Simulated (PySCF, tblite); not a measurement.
# C₅H₁₂B₂O: geometry, infrared bands and NMR shifts

What infrared bands and NMR shifts should C₅H₁₂B₂O (`BOBC1CCCC1`) show?

The runs use tblite 0.8.0 and PySCF 2.14.0, with density-fitted response routines of our own; the level of theory stands in each step. All values are computed, except where a source is named. Atoms are numbered from 0 throughout.

## 1. The starting structure

20 atoms, charge 0, multiplicity 1; geometry from: force field or distance geometry start.

Bonds of the start (Å): B0–O1 1.46, O1–B2 1.46, B2–C3 1.59, C3–C4 1.53, C4–C5 1.53, C5–C6 1.53, C6–C7 1.53, C7–C3 1.53, B0–H8 1.18, B0–H9 1.17, B2–H10 1.19, C3–H11 1.11, C4–H12 1.12, C4–H13 1.10, C5–H14 1.11, C5–H15 1.10, C6–H16 1.11, C6–H17 1.09, C7–H18 1.10, C7–H19 1.12.

## 2. Geometry optimisation with GFN2-xTB

What the job is given:

```
{"job": {"kind": "relax", "xc": "GFN2-xTB", "basis": "xTB"}, "charge": 0, "multiplicity": 1}
B      3.482500     0.264500     0.046500
O      2.235400     0.002300     0.749700
B      1.396300    -0.854500    -0.082100
C      0.053900    -0.189400    -0.610800
C     -1.144100    -1.135500    -0.507100
C     -2.263500    -0.095400    -0.453100
C     -1.724500     0.719000     0.722100
C     -0.328700     1.049900     0.195900
H      3.450300     0.250000    -1.130400
H      4.512300     0.084600     0.570100
H      1.971800    -1.587200    -0.818000
H      0.224700     0.080600    -1.670100
H     -1.188900    -1.649700     0.485300
H     -1.225500    -1.807500    -1.373000
H     -2.237100     0.589700    -1.322600
H     -3.244500    -0.540700    -0.240800
H     -1.567700     0.054100     1.599300
H     -2.322300     1.603000     0.943100
H      0.379200     1.276800     1.002400
H     -0.464600     1.896000    -0.519100
```

Command:

```bash
$ OMP_NUM_THREADS=1 python probes_run.py task.json out
```

The driver reads the jobs from task.json and runs them one after another.

Log:

```text
step      E/eV     max force
  0    -636.27476    3.621
  1    -636.72851    2.274
  2    -637.00520    2.860
  3    -637.12482    1.102
  4    -637.28152    0.904
  5    -637.36520    0.822
  6    -637.48384    1.103
  7    -637.58549    1.107
  8    -637.70824    0.874
  9    -637.81409    0.939
 10    -637.91442    0.834
 11    -638.02056    0.841
 12    -638.10592    0.782
 13    -638.15995    0.469
 14    -638.19820    0.401
 15    -638.23034    0.421
 16    -638.25261    0.414
 17    -638.26893    0.327
 18    -638.28374    0.342
 19    -638.30006    0.265
 20    -638.31836    0.266
 21    -638.32982    0.258
 22    -638.33927    0.212
 23    -638.34792    0.194
 24    -638.35588    0.206
 25    -638.36305    0.200
 26    -638.36898    0.170
 27    -638.37391    0.167
 28    -638.37781    0.155
 29    -638.38191    0.159
 30    -638.38628    0.136
 31    -638.39019    0.127
 32    -638.39308    0.133
 33    -638.39604    0.153
 34    -638.39966    0.170
 35    -638.40368    0.156
 36    -638.40691    0.093
 37    -638.40913    0.106
 38    -638.41076    0.095
 39    -638.41234    0.092
 40    -638.41389    0.096
 41    -638.41516    0.107
 42    -638.41602    0.072
 43    -638.41658    0.056
 44    -638.41706    0.055
 45    -638.41761    0.066
 46    -638.41821    0.073
 47    -638.41880    0.063
 48    -638.41933    0.046
 49    -638.41980    0.045
 50    -638.42018    0.048
 51    -638.42047    0.043
 52    -638.42074    0.050
 53    -638.42103    0.047
 54    -638.42134    0.047
 55    -638.42162    0.041
 56    -638.42188    0.045
 57    -638.42216    0.046
 58    -638.42247    0.041
 59    -638.42278    0.038
 60    -638.42308    0.043
 61    -638.42342    0.053
 62    -638.42385    0.061
 63    -638.42436    0.074
 64    -638.42481    0.057
 65    -638.42519    0.043
 66    -638.42554    0.042
 67    -638.42591    0.049
 68    -638.42627    0.053
 69    -638.42661    0.041
 70    -638.42692    0.036
 71    -638.42717    0.030
 72    -638.42735    0.030
 73    -638.42749    0.030
 74    -638.42762    0.026
 75    -638.42775    0.026
 76    -638.42786    0.025
 77    -638.42795    0.017
 78    -638.42804    0.018
 79    -638.42813    0.021
 80    -638.42823    0.025
 81    -638.42833    0.027
 82    -638.42840    0.019
 83    -638.42846    0.019
 84    -638.42853    0.017
 85    -638.42859    0.023
 86    -638.42865    0.020
 87    -638.42869    0.012
 88    -638.42873    0.014
 89    -638.42877    0.016
 90    -638.42882    0.023
 91    -638.42888    0.021
 92    -638.42894    0.023
 93    -638.42900    0.026
 94    -638.42909    0.026
 95    -638.42921    0.030
 96    -638.42937    0.029
 97    -638.42952    0.028
 98    -638.42964    0.027
 99    -638.42975    0.025
100    -638.42990    0.030
101    -638.43007    0.029
102    -638.43023    0.036
103    -638.43040    0.041
104    -638.43061    0.040
105    -638.43086    0.041
106    -638.43110    0.037
107    -638.43129    0.034
108    -638.43146    0.030
109    -638.43167    0.038
110    -638.43195    0.043
111    -638.43222    0.037
112    -638.43237    0.045
113    -638.43261    0.042
114    -638.43292    0.035
115    -638.43336    0.052
116    -638.43410    0.077
117    -638.43517    0.093
118    -638.43649    0.081
119    -638.43799    0.093
120    -638.43824    0.139
121    -638.43997    0.101
122    -638.44094    0.071
123    -638.44171    0.070
124    -638.44253    0.199
125    -638.44444    0.079
126    -638.44511    0.051
127    -638.44541    0.121
128    -638.44616    0.066
129    -638.44644    0.054
130    -638.44687    0.077
131    -638.44735    0.093
132    -638.44800    0.052
133    -638.44836    0.056
134    -638.44911    0.057
135    -638.44948    0.049
136    -638.44994    0.049
137    -638.45020    0.072
138    -638.45062    0.081
139    -638.45099    0.034
140    -638.45124    0.042
141    -638.45153    0.041
142    -638.45184    0.030
143    -638.45202    0.048
144    -638.45218    0.031
145    -638.45228    0.034
146    -638.45238    0.028
147    -638.45250    0.019
148    -638.45263    0.025
149    -638.45270    0.017
150    -638.45279    0.020
151    -638.45290    0.021
152    -638.45299    0.017
153    -638.45308    0.029
154    -638.45315    0.028
155    -638.45319    0.024
156    -638.45317    0.039
157    -638.45332    0.013
158    -638.45335    0.012
159    -638.45340    0.011
160    -638.45341    0.011
161    -638.45345    0.007
```

Hardware: 1 thread of Arm Neoverse N1, shared host.

Step by step: (not every step is listed)

```
step  energy from step 0 (eV)  largest force (eV/Å)
   0                   0.0000                3.6209
   1                  -0.4538                2.2737
   2                  -0.7304                2.8600
   3                  -0.8501                1.1020
   4                  -1.0068                0.9040
   5                  -1.0904                0.8217
   6                  -1.2091                1.1028
   7                  -1.3107                1.1071
   8                  -1.4335                0.8742
  22                  -2.0645                0.2116
  36                  -2.1322                0.0934
  50                  -2.1454                0.0478
  64                  -2.1500                0.0575
  78                  -2.1533                0.0180
  92                  -2.1542                0.0226
 106                  -2.1563                0.0372
 120                  -2.1635                0.1386
 134                  -2.1744                0.0569
 148                  -2.1779                0.0248
 156                  -2.1784                0.0394
 157                  -2.1786                0.0127
 158                  -2.1786                0.0122
 159                  -2.1786                0.0106
 160                  -2.1786                0.0106
 161                  -2.1787                0.0071
```

Distances of close pairs at the start and the end, largest changes first:

```
  bond  before (Å)  after (Å)  change (Å)
 O1–B2       1.459      1.297      -0.162
 B0–O1       1.456      1.296      -0.160
C4–H12       1.119      1.091      -0.027
C7–H19       1.116      1.090      -0.026
C6–H16       1.112      1.090      -0.022
C5–H14       1.107      1.091      -0.016
 B2–C3       1.589      1.604      +0.016
 C6–C7       1.528      1.540      +0.012
```

The end geometry stands in the next job.

## 3. Infrared spectrum with GFN2-xTB

What the job is given:

```
{"job": {"kind": "ir", "xc": "GFN2-xTB", "basis": "xTB"}, "charge": 0, "multiplicity": 1}
B      3.373805     0.141182     0.418314
O      2.436592    -0.348442    -0.330755
B      1.450708    -0.795462    -1.045813
C     -0.022956    -0.177595    -0.901328
C     -1.044338    -1.169462    -0.322830
C     -2.249393    -0.287463     0.001170
C     -1.651163     1.055583     0.453810
C     -0.166311     1.019151     0.048047
H      4.026806     1.040307     0.020448
H      3.569239    -0.326003     1.484998
H      1.645746    -1.684827    -1.799468
H     -0.391304     0.120539    -1.889792
H     -0.648650    -1.614372     0.591887
H     -1.286863    -1.971719    -1.017814
H     -2.849040    -0.146851    -0.899618
H     -2.889015    -0.730552     0.763971
H     -1.753074     1.185886     1.531151
H     -2.167318     1.887385    -0.025627
H      0.460808     0.863533     0.928242
H      0.150574     1.949861    -0.421727
```

Log:

```text
mode    cm-1     km/mol
  1      18.2      0.03
  2      21.2      0.02
  3      92.6      0.18
  4     161.7      0.02
  5     203.1      0.51
  6     218.1      0.26
  7     285.0      0.06
  8     417.8      1.95
  9     484.6      5.34
 10     592.3      6.99
 11     618.7      2.54
 12     757.3     49.08
 13     799.1      3.04
 14     831.5     16.60
 15     860.8      4.95
 16     880.2    102.20
 17     948.4     22.59
 18     951.9     25.98
 19     963.3      2.11
 20     991.4      9.17
 21     996.8      2.08
 22    1012.0      1.15
 23    1029.9      1.41
 24    1112.7      8.54
 25    1117.0      4.47
 26    1146.6    104.31
 27    1157.6     26.50
 28    1186.8      1.77
 29    1202.6      0.88
 30    1231.4      0.88
 31    1250.2      6.49
 32    1255.8     14.20
 33    1268.9      0.99
 34    1308.4      0.47
 35    1313.1      3.47
 36    1320.8      1.54
 37    1335.0      3.45
 38    1485.0      0.01
 39    1494.0      0.11
 40    1498.8      0.02
 41    1515.2      0.18
 42    1629.8    268.85
 43    2523.1    209.72
 44    2535.7    148.70
 45    2543.7    179.41
 46    2919.4     39.28
 47    2965.2      6.85
 48    2972.0     14.11
 49    2979.8      8.42
 50    2994.8    134.90
 51    2996.3      1.06
 52    3003.2    107.13
 53    3008.0     81.18
 54    3010.8     52.38
```

Which atoms move in the most intense modes:

```
cm⁻¹  km/mol                                   atoms
 880   102.2               H9 36 %, H8 36 %, B0 26 %
1147   104.3     B2 17 %, H10 13 %, C3 13 %, H8 12 %
1630   268.9               O1 58 %, B2 21 %, B0 20 %
2523   209.7                                H10 90 %
2536   148.7                        H9 73 %, H8 20 %
2544   179.4               H8 72 %, H9 18 %, B0 10 %
2995   134.9  H14 31 %, H16 20 %, H17 17 %, H18 12 %
3003   107.1                      H15 39 %, H19 38 %
```

## 4. NMR shieldings: PBE0/pcSseg-1

The job, as its differences from that of step 3:

```diff
@@ -1,2 +1,2 @@
-{"job": {"kind": "ir", "xc": "GFN2-xTB", "basis": "xTB"}, "charge": 0, "multiplicity": 1}
+{"job": {"kind": "nmr", "xc": "PBE0", "basis": "pcSseg-1"}, "charge": 0, "multiplicity": 1}
 B      3.373805     0.141182     0.418314
```

With the program's defaults for keys left out, this is: GIAO PBE0/pcSseg-1 NMR shielding, non-relativistic, gas phase.

Log:

```text
coarse grid: 16128 points
cycle   1  E = -322.1611398135  dE =  9.636e-01  |g| = 6.519e-01  |ddm| = 3.822e+00
cycle   2  E = -322.0544139073  dE =  1.067e-01  |g| = 1.001e+00  |ddm| = 1.078e+00
cycle   3  E = -322.2484888245  dE = -1.941e-01  |g| = 9.686e-02  |ddm| = 6.704e-01
cycle   4  E = -322.2499467274  dE = -1.458e-03  |g| = 4.698e-02  |ddm| = 9.406e-02
cycle   5  E = -322.2504535056  dE = -5.068e-04  |g| = 7.272e-03  |ddm| = 4.355e-02
cycle   6  E = -322.2504653639  dE = -1.186e-05  |g| = 1.100e-03  |ddm| = 8.237e-03
cycle   7  E = -322.2504656225  dE = -2.586e-07  |g| = 4.274e-04  |ddm| = 1.210e-03
final grid: 154128 points
cycle   8  E = -322.3091011830  dE = -6.475e-05  |g| = 1.110e-02  |ddm| = 3.388e-02
cycle   9  E = -322.3090749575  dE =  2.623e-05  |g| = 1.627e-02  |ddm| = 1.896e-02
cycle  10  E = -322.3091284799  dE = -5.352e-05  |g| = 1.348e-03  |ddm| = 1.091e-02
cycle  11  E = -322.3091288771  dE = -3.972e-07  |g| = 4.465e-04  |ddm| = 1.435e-03
cycle  12  E = -322.3091289137  dE = -3.664e-08  |g| = 8.076e-05  |ddm| = 3.546e-04
cycle  13  E = -322.3091289154  dE = -1.688e-09  |g| = 1.868e-05  |ddm| = 9.185e-05
cycle  14  E = -322.3091289155  dE = -6.924e-11  |g| = 4.952e-06  |ddm| = 1.864e-05
converged SCF energy = -322.3091289155

GIAO shielding tensors (ppm)
atom      isotropic    diamagn.    paramagn.     s11        s22        s33       span
  0 B       60.732     195.274    -134.542     14.949     55.344    111.904     96.955
  1 O       15.587     388.542    -372.955   -124.721     60.069    111.413    236.134
  2 B       57.962     194.633    -136.671      6.974     62.852    104.059     97.085
  3 C      148.099     253.070    -104.971    118.799    156.804    168.694     49.895
  4 C      155.408     248.589     -93.180    131.584    163.785    170.856     39.272
  5 C      156.450     248.200     -91.750    129.130    164.933    175.286     46.156
  6 C      161.519     247.660     -86.141    131.088    175.460    178.008     46.920
  7 C      158.637     248.708     -90.070    132.588    169.517    173.807     41.219
  8 H       26.302      29.345      -3.042     25.453     25.967     27.486      2.034
  9 H       26.279      30.329      -4.050     25.367     25.927     27.544      2.178
 10 H       25.961      28.742      -2.781     23.492     24.336     30.054      6.562
 11 H       30.473      33.359      -2.887     26.168     28.584     36.666     10.498
 12 H       30.736      32.233      -1.496     26.039     29.165     37.005     10.966
 13 H       29.790      30.993      -1.203     24.998     27.290     37.083     12.085
 14 H       30.088      30.239      -0.151     24.791     28.119     37.353     12.562
 15 H       29.786      29.529       0.258     24.971     27.359     37.029     12.059
 16 H       29.976      30.479      -0.503     24.498     28.158     37.273     12.776
 17 H       29.953      30.079      -0.125     24.611     27.999     37.250     12.640
 18 H       30.409      33.969      -3.561     24.392     29.972     36.862     12.470
 19 H       30.092      32.305      -2.214     25.013     28.298     36.963     11.950
```

It took 72 s on 1 thread of Arm Neoverse N1, shared host; peak memory 0.87 GiB.

The references, computed at this level on geometries of the same kind, shield at (ppm): ¹H TMS 31.72, ¹³C TMS 186.9, ¹⁷O H2O 336.1, ¹¹B BF3·OEt2 100.1. Their shielding less the atom's gives the shift. The references are single molecules in the gas phase, so shifts against H2O, NH3, PH3, H3PO4 or CFCl3 are not on the usual liquid scales and can be off by tens of ppm. Atoms listed in one row are averaged.

```
   atoms                         environment  σ (ppm)  δ (ppm)  δ scaled to CDCl3
      C3                  sp3 CH bonded to B    148.1     38.8               36.0
  C4, C7                   sp3 CH2 in a ring    157.0     29.9               27.3
  C5, C6                   sp3 CH2 in a ring    159.0     27.9               25.4
     H10  hydrogen on a boron bonded to C, O    25.96     5.76                  –
  H8, H9     hydrogen on a boron bonded to O    26.29     5.43                  –
H15, H16    hydrogen on an sp3 CH2 in a ring    29.88     1.84               1.84
H13, H19    hydrogen on an sp3 CH2 in a ring    29.94     1.78               1.78
H14, H17    hydrogen on an sp3 CH2 in a ring    30.02     1.70               1.70
     H11   hydrogen on an sp3 CH bonded to B    30.47     1.24               1.28
H12, H18    hydrogen on an sp3 CH2 in a ring    30.57     1.14               1.18
      B2             boron bonded to C, O, H     58.0     42.1                  –
      B0              boron bonded to O, 2 H     60.7     39.3                  –
      O1                oxygen bonded to 2 B     15.6    320.5                  –
```

The scaled column applies a straight-line fit of computed shieldings to shifts measured in CDCl3 (root-mean-square error 0.16 ppm for H, 1.9 ppm for C).

Charges from the same density, by scheme (e):

```
 atoms  Mulliken    IAO  Hirshfeld  ESP fit
    B0      0.23   0.15       0.18     0.23
    O1     -0.32  -0.30      -0.14     0.02
    B2      0.46   0.28       0.21    -0.11
    C3     -0.50  -0.26      -0.10     0.25
C4, C7     -0.20  -0.25      -0.07    -0.07
C5, C6     -0.21  -0.26      -0.07    -0.10
```

Mayer bond orders: B0–O1 1.22, O1–B2 1.18, B2–C3 0.92, C3–C4 1.01, C4–C5 1.04, C5–C6 1.03, C6–C7 1.04, C7–C3 1.03.

Ring of atoms C3, C4, C5, C6, C7: NICS(0) -5.8, NICS(1) -4.1, NICS(1)zz -4.3 ppm (means of both faces).

Orbitals, density, ELF and potential are computed afterwards from the orbital file.

Frontier orbitals at PBE0/pcSseg-1, with the share of their density that lies nearest to each atom:

```
orbital  energy (eV)                                   lies on
   HOMO        -8.10                C3 25 %; H10 18 %; B2 17 %
   LUMO        -0.51  B0 45 %; H8, H9 about 16 % each; O1 13 %
```

ELF in a plane through or near 7 of the atoms.

Values, 10 rows by 14 columns:
```
0.00 0.00 0.00 0.00 0.00 0.00 0.00 0.00 0.00 0.00 0.00 0.00 0.00 0.00
0.00 0.00 0.00 0.00 0.00 0.00 0.00 0.00 0.00 0.00 0.00 0.00 0.00 0.00
0.00 0.00 0.00 0.02 0.00 0.00 0.03 0.04 0.03 0.31 0.07 0.00 0.00 0.00
0.00 0.03 0.97 0.99 0.09 0.01 0.34 0.67 0.44 0.99 0.76 0.00 0.00 0.00
0.00 0.23 1.00 1.00 0.20 0.03 0.29 0.34 0.64 0.51 0.03 0.00 0.00 0.00
0.00 0.01 0.41 0.23 0.80 0.48 0.72 0.33 0.06 0.81 0.99 0.26 0.00 0.00
0.00 0.00 0.00 0.14 0.38 0.27 0.73 0.53 0.26 0.29 0.97 0.14 0.00 0.00
0.00 0.00 0.00 0.00 0.63 1.00 0.77 0.03 0.79 0.08 0.00 0.00 0.00 0.00
0.00 0.00 0.00 0.00 0.58 1.00 0.64 0.00 0.19 0.01 0.00 0.00 0.00 0.00
0.00 0.00 0.00 0.00 0.00 0.00 0.00 0.00 0.00 0.00 0.00 0.00 0.00 0.00
```
The map spans 13.2 Å across and 9.8 Å up, centred on the molecule. Atoms in the plane (x, y in Å): B2 (-1.4, -1.1), C3 (0.0, -0.5), C7 (0.2, 1.0), H8 (-4.0, 1.0), H10 (-1.6, -2.3), H14 (2.9, -0.5), H17 (2.2, 1.7).

On the surface of density 0.002 e/bohr³ the electrostatic potential runs from -0.16 to 1.06 V.

## 5. Results

| quantity | value |
| --- | --- |
| strongest single infrared mode (GFN2-xTB) | 1630 cm⁻¹, 269 km/mol |
| zero-point energy (GFN2-xTB) | 105.0 kcal/mol |
| ¹³C shifts against TMS (PBE0/pcSseg-1, means over atoms taken as alike) | 38.8, 29.9, 27.9 ppm |
| ¹H shifts against TMS (PBE0/pcSseg-1, means over atoms taken as alike) | 5.76, 5.43, 1.84, 1.78, 1.70, 1.24, 1.14 ppm |
| ¹¹B shifts against BF3·OEt2 (PBE0/pcSseg-1) | 42.1, 39.3 ppm |
| ¹⁷O shifts against H2O (PBE0/pcSseg-1) | 320.5 ppm |
| surface potential, least and greatest | -0.16 V and 1.06 V |

What this shows: Over 161 steps the energy fell by 2.179 eV; of the close pairs, O1–B2 changed most, 1.459 to 1.297 Å. All 54 modes are real, so the xTB geometry is a minimum. The strongest single mode, at 1630 cm⁻¹, moves mainly O1. Unscaled tight-binding wavenumbers are off by several per cent, some by more. Its intensities can rank the bands wrongly. At PBE0/pcSseg-1: Shielding is most anisotropic at O1 (span 236 ppm, paramagnetic term -373 ppm). At PBE0/pcSseg-1, counted by nearest atom on the grid, the HOMO lies on C3 25 %; H10 18 %, the LUMO on B0 45 %; H8, H9 about 16 % each.
